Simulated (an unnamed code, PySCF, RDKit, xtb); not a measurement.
**CH3F2Sc: ranking a sample of isomers**

A sample of isomers of CH3F2Sc is drawn. Aim: find which of them has the lowest free energy at 298.15 K, then its properties. The sample is small against all isomers, and the most stable one of this formula need not be in it. One structure proposed beforehand is put among the starts (marked given), to see whether the search confirms or beats it.

The funnel: GFN2-xTB relaxations, single points with a density functional, relaxations at PBE0-D4/def2-SVP, harmonic vibrations, and a last energy at a higher level. All values are calculated.

1 further run of the same task is left out (set aside as unsound or not needed).

### Step 1. Possible bonding patterns

Isomers were drawn by moving bonds and hydrogen atoms under normal valences; this is a sample, not all of them. O–O, O–halogen and N–halogen bonds and N–N–N chains are not drawn. That gives 1 candidate.

```
label             SMILES     spin
 c402  [CH3][Sc]([F])[F]  singlet
```

Candidates are built by distance geometry, with a force field where one applies, in up to four conformers (letters a to d). 6 more come from a given structure, shaken or with two atoms exchanged.

### Step 2. Cheap relaxation of all starts

All 8 starts are relaxed the same way. One of them, c531 (given structure shaken), in full:

The input, start.xyz:

```xyz
7
c531
C     -0.369647     0.999845     0.372427
F      2.412444    -1.103182     1.300951
F     -0.435621    -3.127272     0.199959
Sc     1.172687    -1.153900     0.300769
H     -1.696746     0.884933    -0.612730
H     -0.821542     1.722532     0.497100
H      0.295595     1.605402    -0.948284
```

Run with:

```
$ xtb start.xyz --gfn 2 --opt
```

The log of the run (excerpt; [...] marks lines left out):

```text
* xtb version 6.7.1
[...]
          :  # basis functions                  25          :
[...]
          :  # electrons                        24          :
[...]
          :  Hamiltonian                  GFN2-xTB          :
[...]
          :  net charge                          0          :
          :  unpaired electrons                  0          :
[...]
   *** convergence criteria satisfied after 24 iterations ***
[...]
   *** GEOMETRY OPTIMIZATION CONVERGED AFTER 28 ITERATIONS ***
[...]
   *** convergence criteria satisfied after 3 iterations ***
[...]
         ::                     SUMMARY                     ::
         :::::::::::::::::::::::::::::::::::::::::::::::::::::
         :: total energy             -14.301606120435 Eh    ::
         :: gradient norm              0.000371509607 Eh/a0 ::
         :: HOMO-LUMO gap              2.639755045474 eV    ::
         ::.................................................::
         :: SCC energy               -14.373632265147 Eh    ::
         :: -> isotropic ES            0.106576045371 Eh    ::
         :: -> anisotropic ES         -0.000318815197 Eh    ::
         :: -> anisotropic XC         -0.017969496804 Eh    ::
         :: -> dispersion             -0.002458934914 Eh    ::
         :: repulsion energy           0.072026144713 Eh    ::
         :: add. restraining           0.000000000000 Eh    ::
         :: total charge               0.000000000000 e     ::
         :::::::::::::::::::::::::::::::::::::::::::::::::::::
[...]
        12        2.0000           -0.4185072             -11.3882 (HOMO)
        13                         -0.3214980              -8.7484 (LUMO)
[...]
          | TOTAL ENERGY              -14.301606120435 Eh   |
          | GRADIENT NORM               0.000371509607 Eh/α |
          | HOMO-LUMO GAP               2.639755045474 eV   |
           -------------------------------------------------
[...]
```

### Step 3. What the search left

8 of the 8 relaxations converged; 4 ended on a minimum already found. 4 distinct structures remain:

```
label    start            SMILES after     spin  energy (kcal/mol)           note
c402b    drawn       [CH3][Sc]([F])[F]  singlet                0.0               
 c356  altered  [F]1[CH]2[F][ScH2]12 ‡  singlet               36.5               
 c346  altered      [CH3][F].[F][Sc] ‡  singlet               63.8  loosely bound
 c537  altered     [F][C]1[F][ScH3]1 ‡  triplet              118.2
```

‡ marks the bonded skeleton alone, with all bonds drawn single: no Lewis structure was assigned that passes a check against the bond lengths.

GFN2-xTB has no spin polarisation, so it can't rank spin states and is rough for open shells.

### Step 4. Single points on the low minima

A choice of the minima (the low ones first, few conformers of a pattern, up to a cap) and the lowest that fell apart get a single point at r2SCAN-D4/def2-SVP on the tight-binding geometry, and one at HF/STO-3G for comparison. The lowest singlets are also tried as triplets at the same geometry (label ending in t). The first, c402b:

The input, input.yaml:

```yaml
basis:
  gaussian:
    orbitals: def2-SVP
crystal:
  periodic: [false, false, false]
  atoms:
    - {symbol: C, position_ang: [-2.146607, 0.517783, -0.395559]}
    - {symbol: F, position_ang: [0.555717, 1.342959, -2.677391]}
    - {symbol: F, position_ang: [-1.504558, 3.390073, -2.479482]}
    - {symbol: Sc, position_ang: [-0.993566, 1.777853, -1.888161]}
    - {symbol: H, position_ang: [-3.211896, 0.383146, -0.649675]}
    - {symbol: H, position_ang: [-2.175652, 0.938961, 0.624473]}
    - {symbol: H, position_ang: [-1.766109, -0.505668, -0.255044]}
hamiltonian:
  xc: r2scan
  dispersion: d4
scf:
  lower_state_search: off
output:
  orbitals: {seedname: orbitals}
total_charge: 0
```

Run with:

```
$ dft run input.yaml --threads 2 --pin off --max-ram 5220MiB --events-out events.jsonl --progress --plain --runs-dir runs
```

The log of the run (excerpt; [...] marks lines left out):

```text
Warning: RAYON_NUM_THREADS=2 ignored (pool sized by the plan → 2); use --threads N
Functional definition: r2SCAN
  name "r2SCAN"
[...]
1010 factors; their error is unknown
[...]
mean field -27212.50400889 eV, -1000.0410770291 hartree, gradient 7.7e-6 eV, S^2 0.000000; 0 other end points of the search recorded, 0 dependent functions left out
reference -27212.50405593 eV, -1000.0410787577 hartree; 24, 24 occupied and 64, 64 virtual orbitals, 1010 factors
Total energy: -27212.52618408 eV, -1000.0418919523 hartree
Checks for a lower state left out: stability, starts, cluster_reference, orbital_swaps, neighbouring_geometries, increment
```

Run time: 1.8 s. Hardware: 2 threads of Arm Neoverse V2, shared host.

Relative energies in kcal/mol, each column from its lowest structure that stays in one piece:

```
 label                  SMILES     spin  GFN2-xTB  HF/STO-3G  r2SCAN-D4/def2-SVP
 c402b       [CH3][Sc]([F])[F]  singlet       0.0        0.0                 0.0
c402bt       [CH3][Sc]([F])[F]  triplet         –          –                79.7
 c346t      [CH3][F].[F][Sc] ‡  triplet         –          –               106.6
  c346      [CH3][F].[F][Sc] ‡  singlet      63.8      101.2               120.7
  c356  [F]1[CH]2[F][ScH2]12 ‡  singlet      36.5      120.0               167.2
 c356t  [F]1[CH]2[F][ScH2]12 ‡  triplet         –          –               233.4
  c537     [F][C]1[F][ScH3]1 ‡  triplet     118.2      236.5               242.7
```

‡ marks the bonded skeleton alone, with all bonds drawn single: no Lewis structure was assigned that passes a check against the bond lengths.

### Step 5. Relaxing the best candidates

3 candidates are relaxed at PBE0-D4/def2-SVP (chosen among the lowest in one piece, with other spins of them). The first, c402b:

The input, input.yaml:

```yaml
basis:
  gaussian:
    orbitals: def2-SVP
crystal:
  periodic: [false, false, false]
  atoms:
    - symbol: C
      position_ang: [-2.146607, 0.517783, -0.395559]
    - symbol: F
      position_ang: [0.555717, 1.342959, -2.677391]
    - symbol: F
      position_ang: [-1.504558, 3.390073, -2.479482]
    - symbol: Sc
      position_ang: [-0.993566, 1.777853, -1.888161]
    - symbol: H
      position_ang: [-3.211896, 0.383146, -0.649675]
    - symbol: H
      position_ang: [-2.175652, 0.938961, 0.624473]
    - symbol: H
      position_ang: [-1.766109, -0.505668, -0.255044]
hamiltonian:
  xc: pbe0
  dispersion: d4
scf:
  lower_state_search: "off"
relax:
  f_tol: 0.003
```

Run with:

```
$ dft run input.yaml --threads 2 --pin off --max-ram 5220MiB --events-out events.jsonl --progress --plain --runs-dir runs
```

The log of the run (excerpt; [...] marks lines left out):

```text
Warning: RAYON_NUM_THREADS=2 ignored (pool sized by the plan → 2); use --threads N
[...]
Functional definition: PBE0
  name "PBE0"
[...]
988 factors; integrals over basis functions are off by at most 3.6e-4 eV
[...]
mean field -27204.46982677 eV, -999.7458262817 hartree, gradient 4.3e-6 eV, S^2 0.000000; 0 other end points of the search recorded, 0 dependent functions left out
[...]
Atom 3 at    -1.018042     1.761152    -1.891495 Å, force     0.001789    -0.000860    -0.000291 eV/Å
Atom 4 at    -3.177964     0.447792    -0.723928 Å, force    -0.000266     0.000053     0.000555 eV/Å
Atom 5 at    -2.099410     1.026132     0.549967 Å, force     0.000013    -0.000615    -0.000709 eV/Å
Atom 6 at    -1.698838    -0.466537    -0.329058 Å, force     0.000204     0.000479    -0.000214 eV/Å
Dipole moment:    -0.073071    -0.073634     0.044094 e Å
Checks for a lower state left out: stability, starts, cluster_reference, orbital_swaps, neighbouring_geometries, increment
```

It took 15 s on 2 threads of Arm Neoverse V2, shared host.

Energy change by step (eV): 0.0000, -0.1110, -0.1370, -0.1389, -0.1390, -0.1391, -0.1391, -0.1391, -0.1391.

After the run. Bond lengths: C1–Sc4 2.176 Å, F2–Sc4 1.823 Å, F3–Sc4 1.823 Å, C1–H5 1.106 Å, C1–H6 1.107 Å, C1–H7 1.104 Å. Angles: C1–Sc4–F2 118.8°, C1–Sc4–F3 118.0°, F2–Sc4–F3 123.2°, Sc4–C1–H5 111.9°, Sc4–C1–H6 110.7°, Sc4–C1–H7 113.4°, H5–C1–H6 105.9°, H5–C1–H7 107.5°, H6–C1–H7 107.0°.

### Step 6. After refinement

```
 label     spin  r2SCAN-D4/def2-SVP (kcal/mol)  PBE0-D4/def2-SVP, relaxed (kcal/mol)     time                             note
 c402b  singlet                            0.0                                   0.0     15 s                                 
c402bt  triplet                           79.7                                  63.0  1.7 min                                 
 c346t  triplet                          106.6                                  94.1     92 s  rearranged to [CH3][F][Sc][F] ‡
```

‡ marks the bonded skeleton alone, with all bonds drawn single: no Lewis structure was assigned that passes a check against the bond lengths.

c402b: Bond lengths: C1–Sc4 2.176 Å, F2–Sc4 1.823 Å, F3–Sc4 1.823 Å, C1–H5 1.106 Å, C1–H6 1.107 Å, C1–H7 1.104 Å. Angles: C1–Sc4–F2 118.8°, C1–Sc4–F3 118.0°, F2–Sc4–F3 123.2°, Sc4–C1–H5 111.9°, Sc4–C1–H6 110.7°, Sc4–C1–H7 113.4°, H5–C1–H6 105.9°, H5–C1–H7 107.5°, H6–C1–H7 107.0°.

c402bt: Bond lengths: C1–Sc4 2.561 Å, F2–Sc4 1.839 Å, F3–Sc4 1.839 Å, C1–H5 1.094 Å, C1–H6 1.104 Å, C1–H7 1.094 Å. Angles: C1–Sc4–F2 116.3°, C1–Sc4–F3 116.3°, F2–Sc4–F3 127.4°, Sc4–C1–H5 101.6°, Sc4–C1–H6 76.4°, Sc4–C1–H7 101.7°, H5–C1–H6 119.4°, H5–C1–H7 120.1°, H6–C1–H7 119.4°.

c346t: Bond lengths: C1–F2 1.406 Å, F2–Sc4 2.346 Å, F3–Sc4 1.855 Å, C1–H5 1.098 Å, C1–H6 1.098 Å, C1–H7 1.098 Å. Angles: C1–F2–Sc4 121.4°, F2–Sc4–F3 85.5°, F2–C1–H5 107.3°, F2–C1–H6 107.7°, F2–C1–H7 107.7°, H5–C1–H6 111.7°, H5–C1–H7 111.7°, H6–C1–H7 110.6°.

### Step 7. Are they minima? Harmonic frequencies

The lowest few in one piece go on as finalists. Harmonic vibrations at PBE0-D4/def2-SVP test each finalist and give the zero-point energy and the thermal terms. The first, c402b:

The input, input.yaml:

```yaml
crystal:
  periodic: [false, false, false]
  atoms:
    - {symbol: C, position_ang: [-2.111020, 0.550871, -0.450141]}
    - {symbol: F, position_ang: [0.566095, 1.134214, -2.541317]}
    - {symbol: F, position_ang: [-1.703493, 3.391484, -2.334867]}
    - {symbol: Sc, position_ang: [-1.018042, 1.761152, -1.891495]}
    - {symbol: H, position_ang: [-3.177964, 0.447792, -0.723928]}
    - {symbol: H, position_ang: [-2.099410, 1.026132, 0.549967]}
    - {symbol: H, position_ang: [-1.698838, -0.466537, -0.329058]}
basis:
  gaussian: {orbitals: def2-SVP}
hamiltonian: {xc: {name: PBE0}, dispersion: d4}
scf: {lower_state_search: "off"}
phonons: {}
```

Run with:

```
$ dft run input.yaml --threads 2 --pin off --max-ram 5220MiB --events-out events.jsonl --progress --plain --runs-dir runs
```

The log of the run (excerpt; [...] marks lines left out):

```text
Warning: RAYON_NUM_THREADS=2 ignored (pool sized by the plan → 2); use --threads N
[... 2 set-up lines as earlier in the session ...]
[...]
988 factors; integrals over basis functions are off by at most 3.8e-4 eV
[...]
mean field -27204.60710232 eV, -999.7508710654 hartree, gradient 7.0e-6 eV, S^2 0.000000; 0 other end points of the search recorded, 0 dependent functions left out
[...]
reference -27204.60718416 eV, -999.7508740730 hartree; 24, 24 occupied and 64, 64 virtual orbitals, 988 factors
[...]
WARN: phonons: modes at or below zero, which the zero-point energy, F, S and C_V leave out: 1, the lowest at -11.52 cm⁻¹. A minimum has none, and a first-order saddle one
[...]
Atom 4 at    -3.177964     0.447792    -0.723928 Å, force    -0.000255     0.000055     0.000560 eV/Å
Atom 5 at    -2.099410     1.026132     0.549967 Å, force     0.000012    -0.000620    -0.000705 eV/Å
Atom 6 at    -1.698838    -0.466537    -0.329058 Å, force     0.000206     0.000492    -0.000215 eV/Å
Dipole moment:    -0.073071    -0.073635     0.044093 e Å
Vibrations: -11.52 35.45 140.17 167.33 390.46 483.09 511.74 697.33 778.75 1147.82 1399.56 1403.11 3011.92 3100.50 3125.22 cm⁻¹, zero-point energy 1.016202 eV
Checks for a lower state left out: stability, starts, cluster_reference, orbital_swaps, neighbouring_geometries, increment
```

It took 62 s on 2 threads of Arm Neoverse V2, shared host.

### Step 8. Zero-point energy and free-energy terms

At 298.15 K and 1 atm, ideal gas, rigid rotor and harmonic oscillator:

```
 label               SMILES     spin  point group  lowest mode (cm⁻¹)  zero-point (kcal/mol)  G − E (kcal/mol)
 c402b    [CH3][Sc]([F])[F]  singlet           C1                 11i                   23.4               3.7
c402bt  [CH3][Sc]([F])[F] ‡  triplet           Cs                  20                   21.9              -0.3
 c346t    [CH3][F][Sc][F] ‡  triplet           Cs                  52                   26.7               6.3
```


‡ marks the bonded skeleton alone, with all bonds drawn single: no Lewis structure was assigned that passes a check against the bond lengths.

c402b keeps an imaginary mode, a small one that points to a nearly free motion; the harmonic terms are rough for it.

### Step 9. The final energy

Single points at CCSD(T)/def2-SVP + MP2/def2-TZVPP - MP2/def2-SVP on the refined geometries decide the order.

c402b, CCSD(T)/def2-SVP:

input.yaml, as its differences from that of step 7:

```diff
@@ -12,4 +12,2 @@
   gaussian: {orbitals: def2-SVP}
-hamiltonian: {xc: {name: PBE0}, dispersion: d4}
-scf: {lower_state_search: "off"}
-phonons: {}
+correlation: {method: ccsd_t, frozen_orbitals: {F: 1, Sc: 5, C: 1, H: 0}}
```

Run with:

```
$ dft run input.yaml --threads 2 --pin off --max-ram 5220MiB --events-out events.jsonl --progress --plain --runs-dir runs
```

The log of the run (excerpt; [...] marks lines left out):

```text
Warning: RAYON_NUM_THREADS=2 ignored (pool sized by the plan → 2); use --threads N
Functional definition: HF
  name "HF"
[...]
904 factors; integrals over basis functions are off by at most 1.2e-3 eV
[...]
mean field -27160.63054063 eV, -998.1347622314 hartree, gradient 8.4e-6 eV, S^2 0.000000; 0 other end points of the search recorded, 0 dependent functions left out
8 core orbitals not correlated: weight in the atoms' cores, before any rotation towards them, 1.000 or more for the frozen orbitals, at most 0.000 for the correlated occupied ones
reference -27160.63054063 eV, -998.1347622314 hartree; 16, 16 occupied and 64, 64 virtual orbitals, 904 factors
second order -20.12694520 eV of doubles, -0.00000000 eV of singles
cycle   1  -20.33402269 eV  change   -2.1e-1 eV  update   1.3e-1
[...]
cycle  10  -20.92302168 eV  change   -2.3e-5 eV  update   3.2e-5
perturbative correction -0.45972109 eV, -0.0168944383 hartree
Total energy: -27182.01328340 eV, -998.9205635344 hartree
```

Wall time 5.7 s (2 threads of Arm Neoverse V2, shared host).

### Step 10. c402b at MP2/def2-TZVPP

input.yaml, as its differences from that of step 9:

```diff
@@ -11,3 +11,6 @@
 basis:
-  gaussian: {orbitals: def2-SVP}
-correlation: {method: ccsd_t, frozen_orbitals: {F: 1, Sc: 5, C: 1, H: 0}}
+  gaussian:
+    orbitals: def2-TZVPP
+correlation:
+  method: mp2
+  frozen_orbitals: {F: 1, Sc: 5, C: 1, H: 0}
```

Run with:

```
$ dft run input.yaml --threads 2 --pin off --max-ram 5220MiB --events-out events.jsonl --progress --plain --runs-dir runs
```

The log of the run (excerpt; [...] marks lines left out):

```text
Warning: RAYON_NUM_THREADS=2 ignored (pool sized by the plan → 2); use --threads N
[... 2 set-up lines as earlier in the session ...]
[...]
1258 factors; integrals over basis functions are off by at most 1.3e-3 eV
[...]
mean field -27171.51698600 eV, -998.5348317197 hartree, gradient 1.2e-6 eV, S^2 0.000000; 0 other end points of the search recorded, 0 dependent functions left out
8 core orbitals not correlated: weight in the atoms' cores, before any rotation towards them, 1.000 or more for the frozen orbitals, at most 0.000 for the correlated occupied ones
reference -27171.51698600 eV, -998.5348317197 hartree; 16, 16 occupied and 175, 175 virtual orbitals, 1258 factors
second order -26.75764569 eV of doubles, -0.00000000 eV of singles
Total energy: -27198.27463168 eV, -999.5181570617 hartree
```

It took 3.3 s on 2 threads of Arm Neoverse V2, shared host.

### Step 11. c402bt at CCSD(T)/def2-SVP

The input, input.yaml:

```yaml
crystal:
  periodic: [false, false, false]
  atoms:
    - {symbol: C, position_ang: [-2.275614, 0.369141, -0.273600]}
    - {symbol: F, position_ang: [0.713767, 1.248009, -2.373213]}
    - {symbol: F, position_ang: [-1.827691, 3.342057, -2.525660]}
    - {symbol: Sc, position_ang: [-0.959766, 1.846095, -1.900961]}
    - {symbol: H, position_ang: [-3.308017, 0.587300, -0.563369]}
    - {symbol: H, position_ang: [-1.738352, 1.070393, 0.388230]}
    - {symbol: H, position_ang: [-1.846999, -0.617888, -0.472266]}
basis:
  gaussian: {orbitals: def2-SVP}
magnetization: {spin_polarized: true, initial_magnetization: 2}
correlation: {method: ccsd_t, frozen_orbitals: {F: 1, Sc: 5, C: 1, H: 0}}
scf: {omitted_lower_state_checks: [cluster_reference]}
```

Run with:

```
$ dft run input.yaml --threads 2 --pin off --max-ram 5220MiB --events-out events.jsonl --progress --plain --runs-dir runs
```

The log of the run (excerpt; [...] marks lines left out):

```text
Warning: RAYON_NUM_THREADS=2 ignored (pool sized by the plan → 2); use --threads N
[... 2 set-up lines as earlier in the session ...]
[...]
904 factors; integrals over basis functions are off by at most 1.1e-3 eV
[...]
mean field -27158.69461313 eV, -998.0636182082 hartree, gradient 6.6e-6 eV, S^2 2.012433; 7 other end points of the search recorded, 0 dependent functions left out
8 core orbitals not correlated: weight in the atoms' cores, before any rotation towards them, 1.000 or more for the frozen orbitals, at most 0.000 for the correlated occupied ones
reference -27158.69461313 eV, -998.0636182082 hartree; 17, 15 occupied and 63, 65 virtual orbitals, 904 factors
second order -18.96338958 eV of doubles, -0.00000000 eV of singles
cycle   1  -19.39856766 eV  change   -4.4e-1 eV  update   1.2e-1
[...]
cycle  17  -20.04603310 eV  change    1.2e-5 eV  update   2.9e-5
perturbative correction -0.40509825 eV, -0.0148870860 hartree
Total energy: -27179.14574448 eV, -998.8151834229 hartree
Checks for a lower state left out: cluster_reference
```

It took 30 s on 2 threads of Arm Neoverse V2, shared host; peak memory 0.69 GiB.

### Step 12. Putting it together

Energies in kcal/mol from c402b; G adds the thermal terms to the CCSD(T)/def2-SVP + MP2/def2-TZVPP - MP2/def2-SVP energy.

```
 label               SMILES     spin  PBE0-D4/def2-SVP  HF/def2-SVP  MP2/def2-SVP  CCSD(T)/def2-SVP + MP2/def2-TZVPP - MP2/def2-SVP      G  share at equilibrium     T1
 c402b    [CH3][Sc]([F])[F]  singlet               0.0          0.0           0.0                                               0.0    0.0               100.0 %  0.015
c402bt  [CH3][Sc]([F])[F] ‡  triplet              63.0         44.6          71.5                                              65.0   61.0               < 0.1 %  0.025
 c346t    [CH3][F][Sc][F] ‡  triplet              94.1         68.7         102.7                                             104.7  107.4               < 0.1 %  0.016
```

‡ marks the bonded skeleton alone, with all bonds drawn single: no Lewis structure was assigned that passes a check against the bond lengths.

Lowest found: c402b, `[CH3][Sc]([F])[F]`, a singlet of point group C1. Bond lengths: C1–Sc4 2.176 Å, F2–Sc4 1.823 Å, F3–Sc4 1.823 Å, C1–H5 1.106 Å, C1–H6 1.107 Å, C1–H7 1.104 Å. Angles: C1–Sc4–F2 118.8°, C1–Sc4–F3 118.0°, F2–Sc4–F3 123.2°, Sc4–C1–H5 111.9°, Sc4–C1–H6 110.7°, Sc4–C1–H7 113.4°, H5–C1–H6 105.9°, H5–C1–H7 107.5°, H6–C1–H7 107.0°.

```xyz
7

C    -2.1110    0.5509   -0.4501
F     0.5661    1.1342   -2.5413
F    -1.7035    3.3915   -2.3349
Sc   -1.0180    1.7612   -1.8915
H    -3.1780    0.4478   -0.7239
H    -2.0994    1.0261    0.5500
H    -1.6988   -0.4665   -0.3291
```

[end of part 1 of 2]
